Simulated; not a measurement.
# PaH2 (fluorite): a single-point run

Wanted: a converged single-point run for PaH2 (fluorite), and a check of what comes out. The structure is shown as the input types it.

Method: DFT PBE+U, scalar-relativistic, plane waves, PAW.

### 1 Starting point

It takes space group Fm-3m (No. 225, cubic). The conventional cell has a = 5.380 Å, b = 5.380 Å, c = 5.380 Å, α = 90.00°, β = 90.00°, γ = 90.00°. Around Pa (site symmetry m-3m) lie 8 H at 2.33 Å. Around H (site symmetry -43m) lie 4 Pa at 2.33 Å.

Structure file:

```cif
data_structure
_symmetry_space_group_name_H-M 'Fm-3m'
_symmetry_Int_Tables_number 225
_cell_length_a 5.3797
_cell_length_b 5.3797
_cell_length_c 5.3797
_cell_angle_alpha 90.000
_cell_angle_beta 90.000
_cell_angle_gamma 90.000
_cell_volume 155.69
loop_
_atom_site_label
_atom_site_type_symbol
_atom_site_symmetry_multiplicity
_atom_site_Wyckoff_symbol
_atom_site_fract_x
_atom_site_fract_y
_atom_site_fract_z
_atom_site_occupancy
Pa1 Pa 4 a 0.00000 0.00000 0.00000 1
H1 H 8 c 0.25000 0.75000 0.75000 1
```

### 2 Input and run

input.yaml reads:

```yaml
crystal:
  lattice:
    - [0.0, 2.6898428305, 2.6898428305]
    - [2.6898428305, 0.0, 2.6898428305]
    - [2.6898428305, 2.6898428305, 0.0]
  atoms:
    - { symbol: Pa, position: [0.0, 0.0, 0.0], spin: 2.0 }
    - { symbol: H, position: [0.25, 0.25, 0.25] }
    - { symbol: H, position: [0.75, 0.75, 0.75] }
basis:
  ecutwfc: 420
  ecutrho_ratio: 4
kpoints:
  mp_grid: { grid: [10, 10, 10] }
hamiltonian:
  xc: pbe
  hubbard: { sites: [{ species: Pa, l: f, u_eff: 3.0 }] }
scf:
  occupations: { method: fermi_dirac, width: 0.3 }
  n_extra_bands: 0
  max_iter: 50
output:
  forces: true
  stress: true
magnetization:
  spin_polarized: true
```

The run is started by

```
$ dft run input.yaml --threads 2 --pin off --max-ram 3072MiB --backend cpu --events-out ev --progress --plain --runs-dir out
```

Standard output:

```text
Error: inconsistent input (scf.n_extra_bands): n_bands = 8 cannot host the net starting moment |Σ_I m_I| = 2.0000 μB: with N_el = 15 the majority spin channel must hold (N_el + |M|)/2 = 8.5000 electrons at no more than one per band — at least 9 bands (8 bands cap the reachable moment at 2·n_bands − N_el = 1.0000 μB); raise scf.n_extra_bands until at least 9 bands are solved (omitted, it auto-derives to 17)
```

Run time: 0.12 s. Hardware: 2 threads of Arm Neoverse V1, shared host; peak memory 0.081 GiB.

### 3 Reading the log

Nothing was computed: the input was turned down at the start. Its message: «inconsistent input (scf.n_extra_bands): n_bands = 8 cannot host the net starting moment |Σ_I m_I| = 2.0000 μB: with N_el = 15 the majority spin channel must hold (N_el + |M|)/2 = 8.5000 electrons at no more than one per band ...»

In the input, scf.n_extra_bands is 0. The band count leaves no room above the highest filled state.

Remedy: leave the band count at its default.

### 4 Results

| quantity | value |
| --- | --- |
| ending | refused |
| cause | too few bands |

**Reading.** No usable result came of this input.
